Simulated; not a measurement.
# LiHgF2: from a guess to a relaxed structure

Aim: relax a trial structure of LiHgF2 and see where it ends.

Method: DFT PBE, scalar-relativistic, plane waves, PAW.

## (1) The system as given

It takes space group P-6m2 (No. 187, hexagonal). The conventional cell has a = 2.851 Å, b = 2.851 Å, c = 5.853 Å, α = 90.00°, β = 90.00°, γ = 120.00°. Around Li (site symmetry -6m2) lie 6 F at 1.98 Å. Hg (site symmetry -6m2) has 2 F at 1.83 Å in its first shell of neighbours. F (site symmetry 3m) is surrounded by 1 Hg at 1.83 Å and 3 Li at 1.98 Å.

Structure file:

```xyz
4
Lattice="2.8506 0.0000 0.0000 -1.4253 2.4687 0.0000 0.0000 0.0000 5.8528" Properties=species:S:1:pos:R:3 pbc="T T T"
Li    1.4253    0.8229    2.9264
Hg    0.0000    0.0000    0.0000
F     0.0000    0.0000    4.0264
F     0.0000    0.0000    1.8264
```

Recipe of the guess: Li between sheets of the CuF2 type, stage 1 (P-6m2, No. 187). The dimensions are guesses.

## (2) A first look at the guess

input.yaml reads:

```yaml
crystal:
  lattice:
    - [2.85058985, 0.0, 0.0]
    - [-1.42529492, 2.46868322, 0.0]
    - [0.0, 0.0, 5.85283395]
  atoms:
    - { symbol: Li, position: [0.66666667, 0.33333333, 0.5] }
    - { symbol: Hg, position: [0.0, 0.0, 0.0] }
    - { symbol: F, position: [0.0, 0.0, 0.68794314] }
    - { symbol: F, position: [0.0, 0.0, 0.31205686] }
basis:
  ecutwfc: 420
kpoints:
  mp_grid: { grid: [6, 6, 4] }
hamiltonian:
  xc: pbe
scf:
  occupations: { method: gaussian, width: 0.1 }
  lower_state_search: "off"
output:
  forces: true
  stress: true
  eigenvalues: true
```

Command:

```bash
$ dft run input.yaml --threads 1 --pin off --max-ram 2560MiB --backend cpu --events-out ev --progress --plain --runs-dir out
```

Further runs follow: coarse relaxation; relaxation on the finer mesh.

**Question.** What will these runs give? Wanted: conventional cell; volume; energy over the elements; gap on the mesh.

As calculated:

```
                                                              quantity                                                                       value
                                symmetry at the end (tolerance 0.05 Å)                                                 space group P-6m2 (No. 187)
                                                     conventional cell  a = 3.044 Å, b = 3.044 Å, c = 6.963 Å, α = 90.00°, β = 90.00°, γ = 120.00°
                                                                volume                                                               13.97 Å³/atom
energy over the elements (uncorrected; H, N, O, F and Cl as molecules)                                                               -1.81 eV/atom
                                                       gap on the mesh                                                                none (metal)
```

In words: The space group P-6m2 (No. 187) is kept, and the volume per atom grows by 35.7 % from the first guess. It lies below the elements, which doesn't yet make it stable: competing phases were not computed in this session. No finished test with a distortion of lower symmetry is shown, so the end may be a saddle point. The runs treat Hg without spin-orbit coupling. Spin polarisation is off in the runs that give these values; a magnetic solution could lie lower.

Wall times with 4 atoms in the input, where recorded: PBE single point, 3.9 s; PBE cell relaxation (2 runs), 54 s to 4.6 min each. They ran on one thread of Intel Xeon at 2.5 GHz (Skylake/Cascade Lake). The times give a sense of scale, and aren't a controlled comparison. The hosts were shared with other jobs. The program was a development build.
